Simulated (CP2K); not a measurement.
# C2H5N2Si− (SMILES CN[SiH-]C#N): GFN2-xTB

What is the energy change on altering one bond length of C2H5N2Si− at GFN2-xTB? Input form: an ASE script.

Program for the calculation: CP2K 2026.2.

4 further runs of the same task are left out: 2 that didn't finish, 2 set aside as unsound or not needed.

### Step 1. The structure to begin with

The species is C2H5N2Si− (10 atoms), meant as a singlet with charge -1. SMILES: `CN[SiH-]C#N`. The shape is that of a GFN2-xTB optimisation. This is one conformer, not always the lowest.

Bond lengths: C1–N2 1.430 Å, N2–Si3 1.780 Å, Si3–C4 1.846 Å, C4–N5 1.164 Å, C1–H6 1.103 Å, C1–H7 1.111 Å, C1–H8 1.092 Å, N2–H9 1.013 Å, Si3–H10 1.518 Å. Some angles: C1–N2–Si3 118.6°, N2–Si3–C4 102.3°, Si3–C4–N5 162.3°, C1–N2–H9 110.7°, Si3–N2–H9 111.9°, N2–C1–H6 111.5°, N2–C1–H7 114.5°, N2–C1–H8 108.1°, N2–Si3–H10 103.7°, C4–Si3–H10 98.5°.

### Step 2. Energy and forces at GFN2-xTB

Contents of molecule.xyz:

```xyz
10

C     -0.643190    -0.981130     0.484450
N      0.015440     0.165760     1.027930
Si     1.141430     1.072420    -0.009930
C      0.071320     1.535220    -1.440980
N     -0.453820     2.147080    -2.279930
H     -1.431250    -1.353890     1.160450
H      0.029450    -1.837840     0.267480
H     -1.113700    -0.687120    -0.455840
H      0.422470    -0.048810     1.930900
H      1.961840    -0.011690    -0.684530
```

Contents of calc.py:

```python
import numpy as np
from ase.io import read
from ase.calculators.cp2k import CP2K

atoms = read("molecule.xyz")
atoms.set_cell([13.4, 14.0, 14.2])
atoms.center()
inp = """
&FORCE_EVAL
  METHOD QUICKSTEP
  &DFT
    CHARGE -1
    &QS
      METHOD XTB
      EPS_DEFAULT 1.0E-10
      &XTB
        GFN_TYPE TBLITE
        &TBLITE
          METHOD GFN2
        &END TBLITE
        CHECK_ATOMIC_CHARGES F
      &END XTB
    &END QS
    ! isolated system
    &POISSON
      PERIODIC NONE
      POISSON_SOLVER ANALYTIC
    &END POISSON
    &SCF
      SCF_GUESS ATOMIC
      EPS_SCF 1.0E-07
      MAX_SCF 150
      ADDED_MOS 4
      &DIAGONALIZATION
        ALGORITHM STANDARD
      &END DIAGONALIZATION
      &MIXING
        METHOD DIRECT_P_MIXING
        ALPHA 0.4
      &END MIXING
      &SMEAR ON
        METHOD FERMI_DIRAC
        ELECTRONIC_TEMPERATURE [K] 300
      &END SMEAR
    &END SCF
    &PRINT
      &MOMENTS
        PERIODIC F
        REFERENCE COM
        MAX_MOMENT 1
      &END MOMENTS
      &MO ON
        ENERGIES T
        OCCUPATION_NUMBERS T
        NDIGITS 6
        &EACH
          QS_SCF 0
        &END EACH
        ADD_LAST NUMERIC
      &END MO
      &HIRSHFELD OFF
      &END HIRSHFELD
    &END PRINT
  &END DFT
  &SUBSYS
  &END SUBSYS
&END FORCE_EVAL
"""
calculator = CP2K(command="cp2k.psmp -s", label="run", inp=inp, basis_set=None, basis_set_file=None, potential_file=None, pseudo_potential=None, xc=None, cutoff=None, max_scf=None, charge=None, uks=False,
            force_eval_method=None, print_level="LOW", poisson_solver=None, stress_tensor=False)
atoms.calc = calculator
e = atoms.get_potential_energy()
f = atoms.get_forces()
print(f"energy = {e:.6f} eV")
print("forces (eV/angstrom):")
for s, v in zip(atoms.get_chemical_symbols(), f):
    print(f"{s:2s} {v[0]:10.5f} {v[1]:10.5f} {v[2]:10.5f}")
```

Launch:

```bash
OMP_NUM_THREADS=1 python calc.py
```

Log:

```text
energy = -394.617853 eV
forces (eV/angstrom):
C     0.00243    0.00171    0.00145
N     0.00594    0.00167   -0.00026
Si   -0.00920   -0.00259    0.00154
C     0.00656   -0.00098    0.00748
N    -0.00439    0.00484   -0.00506
H     0.00061   -0.00007   -0.00028
H     0.00088    0.00170    0.00087
H     0.00107   -0.00205    0.00041
H    -0.00667    0.00087   -0.00132
H     0.00277   -0.00510   -0.00483
```

run.out:

```text
CP2K| version string:                                       CP2K version 2026.2
 CP2K| Input file name                                                   run.inp

 GLOBAL| Basis set file name                                           BASIS_SET
 GLOBAL| Potential file name                                           POTENTIAL
 GLOBAL| Coordinate file name                                      __STD_INPUT__
 GLOBAL| Method name                                                        CP2K
 GLOBAL| Project name                                                        run
 GLOBAL| Run type                                                   ENERGY_FORCE
 GLOBAL| FFT library                                                       FFTW3
 GLOBAL| Diagonalization library                                       ScaLAPACK
 GLOBAL| Global print level                                                  LOW
 GLOBAL| Total number of message passing processes                             1
 GLOBAL| Number of threads for this process                                    1
 GLOBAL| CPU model name                          Intel(R) Xeon(R) Platinum 8488C

 GENERATE|  Preliminary Number of Bonds generated:                             0
 GENERATE|  Achieved consistency in connectivity generation.

 *** WARNING in qs_kind_types.F:2330 :: Information provided in the input ***
 *** file regarding BASIS for KIND <C> will be ignored!                   ***

 *** WARNING in qs_kind_types.F:2330 :: Information provided in the input ***
 *** file regarding BASIS for KIND <N> will be ignored!                   ***

 *** WARNING in qs_kind_types.F:2330 :: Information provided in the input ***
 *** file regarding BASIS for KIND <Si> will be ignored!                  ***

 *** WARNING in qs_kind_types.F:2330 :: Information provided in the input ***
 *** file regarding BASIS for KIND <H> will be ignored!                   ***

                  #####   #####        #     #   #     #       #
                 #     # #     #      #    ##### #     #   # #####  ####
                 #     # #           #       #   ###   #       #   #    #
                 #     #  #####     #        #   #  #  #   #   #   ######
                 #   # #       #   #         #   #   # #   #   #   #
                 #    #  #     #  #          #   #  #  # # #   #    #   #
                  #### #  #####  #           #   ###   ##  #   #     ###

                                   GFN2-xTB
                                 Version 0.0

 TOTAL NUMBERS AND MAXIMUM NUMBERS

  Total number of            - Atomic kinds:                                   4
                             - Atoms:                                         10
                             - Shell sets:                                    16
                             - Shells:                                        16
                             - Primitive Cartesian functions:                 58
                             - Cartesian basis functions:                     31
                             - Spherical basis functions:                     30

  Maximum angular momentum of the orbital basis functions:                     2

 SCF PARAMETERS         Density guess:                                    ATOMIC
                        --------------------------------------------------------
                        max_scf:                                             150
                        max_scf_history:                                       0
                        max_diis:                                              4
                        --------------------------------------------------------
                        eps_scf:                                        1.00E-07
                        eps_scf_history:                                0.00E+00
                        eps_diis:                                       1.00E-01
                        eps_eigval:                                     1.00E-05
                        --------------------------------------------------------
                        level_shift [a.u.]:                             0.000000
                        added MOs                                        16    0
                        --------------------------------------------------------
                        Mixing method:                           DIRECT_P_MIXING
                        --------------------------------------------------------
                        Smear method:                                FERMI_DIRAC
                        Electronic temperature [K]:                        300.0
                        Electronic temperature [a.u.]:                  9.50E-04
                        Accuracy threshold:                             1.00E-10
                        --------------------------------------------------------
                        No outer SCF

 Extrapolation method: initial_guess

 Number of electrons:                                                         28
 Number of occupied orbitals:                                                 14
 Number of molecular orbitals:                                                30

 Number of orbital functions:                                                 30
 Number of independent orbital functions:                                     30

 SCF WAVEFUNCTION OPTIMIZATION

  Step     Update method      Time    Convergence         Total energy    Change
  ------------------------------------------------------------------------------
     1 TBLite/Diag 0.40E+00    0.0     1.27699175        -9.4784492561 -9.48E+00
     2 TBLite/Diag 0.40E+00    0.0     1.78845463       -10.1952515678 -7.17E-01
     3 TBLite/Diag 0.40E+00    0.0     1.40991452       -13.8298806352 -3.63E+00
     4 TBLite/Diag 0.40E+00    0.0     0.27846168       -14.3175845860 -4.88E-01
     5 TBLite/Diag 0.40E+00    0.0     0.14918536       -14.4462532266 -1.29E-01
     6 TBLite/Diag 0.40E+00    0.0     0.01994150       -14.4540287157 -7.78E-03
     7 TBLite/Diag 0.40E+00    0.0     0.16375761       -14.5013913084 -4.74E-02
     8 TBLite/Diag 0.40E+00    0.0     0.01281453       -14.5018171512 -4.26E-04
     9 TBLite/Diag 0.40E+00    0.0     0.01832884       -14.5016486393  1.69E-04
    10 TBLite/Diag 0.40E+00    0.0     0.01621107       -14.5019130467 -2.64E-04
    11 TBLite/Diag 0.40E+00    0.0     0.00327122       -14.5019366740 -2.36E-05
    12 TBLite/Diag 0.40E+00    0.0     0.00175939       -14.5019376788 -1.00E-06
    13 TBLite/Diag 0.40E+00    0.0     0.00174359       -14.5019382403 -5.61E-07
    14 TBLite/Diag 0.40E+00    0.0     0.00068302       -14.5019396148 -1.37E-06
    15 TBLite/Diag 0.40E+00    0.0     0.00038433       -14.5019398762 -2.61E-07
    16 TBLite/Diag 0.40E+00    0.0     0.00002450       -14.5019398759  3.29E-10
    17 TBLite/Diag 0.40E+00    0.0     0.00002919       -14.5019398761 -2.54E-10
    18 TBLite/Diag 0.40E+00    0.0     0.00001052       -14.5019398764 -2.38E-10
    19 TBLite/Diag 0.40E+00    0.0     0.00000019       -14.5019398764 -8.46E-13
    20 TBLite/Diag 0.40E+00    0.0     0.00000098       -14.5019398764 -2.66E-12
    21 TBLite/Diag 0.40E+00    0.0     0.00000009       -14.5019398764 -6.22E-14

  *** SCF run converged in    21 steps ***

  Core Hamiltonian energy:                                    -14.84573291891630
  Repulsive potential energy:                                   0.20088560078931
  Electrostatic energy:                                         0.15085639300535
  Self-consistent dispersion energy:                           -0.00795467334357
  Non-self consistent dispersion energy:                        0.00000572207639
  Correction for halogen bonding:                               0.00000000000000
  Electronic entropic energy:                                  -0.00000000000000
  Fermi energy:                                                -0.04224705513178

  Total energy:                                               -14.50193987638882
  Total energy (extrapolated to T->0):                        -14.50193987638882

 TB_DIPOLE| Dipole type                                             non-periodic
 TB_DIPOLE| Ref. Point [Bohr]      12.57959492      14.38268095      13.14619849
 TB_DIPOLE| Moment [a.u.]           0.26109499      -0.03784640       0.88807057
 TB_DIPOLE| Moment [Debye]          0.66363722      -0.09619595       2.25725003
 TB_DIPOLE| Derivative [a.u.]       0.00000000       0.00000000       0.00000000

 MO| EIGENVALUES AND OCCUPATION NUMBERS
 MO|
 MO|  Index      Eigenvalue [a.u.]        Eigenvalue [eV]             Occupation
 MO|      1              -0.467175             -12.712473               2.000000
 MO|      2              -0.441718             -12.019772               2.000000
 MO|      3              -0.407430             -11.086729               2.000000
 MO|      4              -0.386044             -10.504794               2.000000
 MO|      5              -0.349083              -9.499034               2.000000
 MO|      6              -0.336010              -9.143304               2.000000
 MO|      7              -0.303929              -8.270333               2.000000
 MO|      8              -0.258608              -7.037086               2.000000
 MO|      9              -0.246576              -6.709680               2.000000
 MO|     10              -0.242776              -6.606267               2.000000
 MO|     11              -0.230088              -6.261009               2.000000
 MO|     12              -0.179125              -4.874232               2.000000
 MO|     13              -0.168968              -4.597857               2.000000
 MO|     14              -0.095033              -2.585989               2.000000
 MO|     15              -0.009319              -0.253572               0.000000
 MO|     16              -0.003639              -0.099027               0.000000
 MO|     17               0.062677               1.705524               0.000000
 MO|     18               0.088177               2.399423               0.000000
 MO|     19               0.185235               5.040493               0.000000
 MO|     20               0.220469               5.999269               0.000000
 MO|     21               0.260091               7.077433               0.000000
 MO|     22               0.286283               7.790166               0.000000
 MO|     23               0.304662               8.290272               0.000000
 MO|     24               0.335816               9.138029               0.000000
 MO|     25               0.346263               9.422291               0.000000
 MO|     26               0.427889              11.643465               0.000000
 MO|     27               0.518676              14.113900               0.000000
 MO|     28               0.773171              21.039060               0.000000
 MO|     29               0.832720              22.659471               0.000000
 MO|     30               1.216109              33.092009               0.000000
 MO| Sum:                                                              28.000000
 MO| E(Fermi):           -0.042247 a.u.         -1.149601 eV
 MO| Band gap:            0.085715 a.u.          2.332417 eV

 ENERGY| Total FORCE_EVAL ( QS ) energy [hartree]            -14.501939876388821

 -------------------------------------------------------------------------------
 -                                                                             -
 -                                T I M I N G                                  -
 -                                                                             -
 -------------------------------------------------------------------------------
 SUBROUTINE                       CALLS  ASD         SELF TIME        TOTAL TIME
                                MAXIMUM       AVERAGE  MAXIMUM  AVERAGE  MAXIMUM
 CP2K                                 1  1.0    0.100    0.100    0.223    0.223
 qs_forces                            1  2.0    0.000    0.000    0.103    0.103
 qs_energies                          1  3.0    0.000    0.000    0.095    0.095
 scf_env_do_scf                       1  4.0    0.000    0.000    0.087    0.087
 scf_env_do_scf_inner_loop           21  5.0    0.008    0.008    0.087    0.087
 qs_scf_new_mos                      21  6.0    0.000    0.000    0.060    0.060
 cp_dbcsr_plus_fm_fm_t               23  7.9    0.000    0.000    0.031    0.031
 calculate_dm_sparse                 22  7.0    0.000    0.000    0.030    0.030
 dbcsr_multiply_generic              23  8.9    0.001    0.001    0.023    0.023
 rebuild_ks_matrix                   22  6.9    0.000    0.000    0.015    0.015
 copy_dbcsr_to_fm                    43  7.4    0.001    0.001    0.015    0.015
 build_tblite_ks_matrix              22  7.9    0.014    0.014    0.015    0.015
 dbcsr_complete_redistribute         89  9.2    0.006    0.006    0.014    0.014
 qs_ks_update_qs_env                 21  6.0    0.000    0.000    0.013    0.013
 make_m2s                            46  9.9    0.001    0.001    0.013    0.013
 -------------------------------------------------------------------------------

 -------------------------------------------------------------------------------
```

It took 1.9 s on 1 thread of Intel Xeon Platinum 8488C (Sapphire Rapids), shared host; peak memory 0.19 GiB.

(Part 1 of 2 ends here.)
